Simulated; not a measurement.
# YPt: what a guessed cell relaxes into, part 2 of 2

The task: take a trial cell of YPt to zero force and stress.

DFT PBE, scalar-relativistic, plane waves, PAW. Earlier steps stand in the parts before.

## 4. Full relaxation

The end of the coarse run is made exact in the group found at a tolerance of 0.06 Å and reduced to its primitive cell.

The input, input.yaml:

```yaml
crystal:
  lattice:
    - [0.0, 2.8840652448, 2.8840652448]
    - [2.8840652448, 0.0, 2.8840652448]
    - [2.8840652448, 2.8840652448, 0.0]
  atoms:
    - { symbol: "Y", position: [0.5, 0.5, 0.5] }
    - { symbol: Pt, position: [0.0, 0.0, 0.0] }
basis:
  ecutwfc: 420
kpoints:
  mp_grid: { grid: [16, 16, 16] }
hamiltonian:
  xc: pbe
scf:
  occupations: { method: gaussian, width: 0.1 }
output:
  forces: true
  stress: true
  eigenvalues: true
relax:
  adjacent_minimum: "off"
  f_tol: 0.01
  max_steps: 80
  cell: { stress_tol: 0.05 }
```

Run with:

```sh
dft run input.yaml --threads 1 --pin off --max-ram 2048MiB --backend cpu --events-out ev --progress --plain --runs-dir out
```

What it wrote, cut to the lines that bear on the results:

```text
Warning: RAYON_NUM_THREADS=1 ignored (pool sized by the plan → 1); use --threads N
[...]
Pseudopotentials: kind: paw
Pseudopotential: Y, paw, valence charge 11, recommended cutoff 420 eV (normal), Y.paw
Pseudopotential: Pt, paw, valence charge 18, recommended cutoff 420 eV (normal), Pt.paw
Functional definition: PBE
[...]
Crystal: 2 atoms, lattice volume = 47.978 Å³
Basis set: ecut = 420 eV, 941 PW (Γ), exchange–correlation on 60×60×60 points (8 copies of the dense FFT grid, shifted against one another)
Bands: 19, of which v1, the nominal top of the filled ones, is band 15 counted from 1 (14 counted from 0)
Symmetry: 48 space group operations
Space group: Fm-3m (ITA 225), of the structure as read, at distance tolerance 3.6e-5 Å
k-points: 145 of 4096
[...]
SCF iter   1: F=—  HF=-16373.851786 eV  |F-HF|=—  |Δ(HF+E_count)|=         —  Δρ=9.89e-4  dr2=3.79e-4  ethr=1.77e-3  ⟨swp⟩=5.0  Hψ=10941  notcnv=0
[...]
  atom   2  Pt     0.00000000    -0.00000000    -0.00000000
[...]
--- Stress (GPa, compression-positive) ---
       -0.033595      -0.000000       0.000000
        0.000000      -0.033595      -0.000000
       -0.000000       0.000000      -0.033595
  P = ⅓ Tr σ = -0.0336 GPa (-0.336 kbar)
--- Band table (eV; the first three rows and the last of 145) ---
  k-point 0: bands = ["-84.5556", "-38.8078", "-38.8078", "-38.8078", "-29.0613", "-9.0005", "-9.0005", "-9.0005", "7.0706", "9.5941", "9.5941", "9.8926", "9.8926", "9.8926", "17.1994", "17.1994", "17.1994", "19.1491", "19.1491"]
[...]
--- Relaxed structure (1 steps of the walk, 1 accepted, 1 SCFs on fresh bases) ---
  F+E_penalty+E_count = -16373.85382844 eV   max|allowed force component| = 3.681e-30 eV/Å   (the final SCF, on the basis selected at the relaxed cell)
  cell:  # Å, volume = 47.9783 Å³
    - [0.0, 2.8840652448, 2.8840652448]
    - [2.8840652448, 0.0, 2.8840652448]
    - [2.8840652448, 2.8840652448, 0.0]
  atoms:
    - { symbol: Y, position: [0.5, 0.5, 0.5] }
    - { symbol: Pt, position: [0.0, 0.0, 0.0] }
```

Run time: 13 s. Hardware: 1 thread of Intel Xeon Platinum 8259CL at 2.50GHz (Skylake/Cascade Lake), shared host; peak memory 0.49 GiB.

Step by step:

```
step  energy from step 1 (eV/cell)  largest force component (eV/Å)  pressure (GPa)  volume (Å³)
   1                        0.0000                          0.0000           -0.03        47.98
   2                        0.0000                          0.0000           -0.03        47.98
```

Step 1 is the start. Step 2 repeats the geometry before it on a plane-wave basis chosen anew for that cell, so its energy need not be comparable with the rows above.

Lengths and angles in the start's conventional setting:

|  | before | after | change |
| --- | --- | --- | --- |
| a (Å) | 5.768 | 5.768 | 0.0 % |
| b (Å) | 5.768 | 5.768 | 0.0 % |
| c (Å) | 5.768 | 5.768 | 0.0 % |
| volume (Å³/atom) | 23.99 | 23.99 | 0.0 % |
| shortest distance (Å) | 2.884 | 2.884 | 0.0 % |
| space group (0.01 Å) | Fm-3m | Fm-3m | same |

Forces and stress were held to the start's 48 operations: a distortion of lower symmetry was not tested.

## 5. What came out

What follows sums up all 2 parts. Changes of volume or cell count from the first structure of part 1.

```
                              quantity                                                                      value
symmetry at the end (tolerance 0.05 Å)                                                space group Fm-3m (No. 225)
                     conventional cell  a = 5.768 Å, b = 5.768 Å, c = 5.768 Å, α = 90.00°, β = 90.00°, γ = 90.00°
                                volume                                                              23.99 Å³/atom
              energy over the elements                                                              -1.08 eV/atom
                       gap on the mesh                                                               none (metal)
```

What this shows: The symmetry goes from space group I4/mmm (No. 139) to space group Fm-3m (No. 225), and the volume per atom shrinks by 10.1 % from the first guess. It lies below the elements, which doesn't yet make it stable: competing phases were not computed in this session. No finished test with a distortion of lower symmetry is shown, so the end may be a saddle point. The runs treat Pt without spin-orbit coupling.
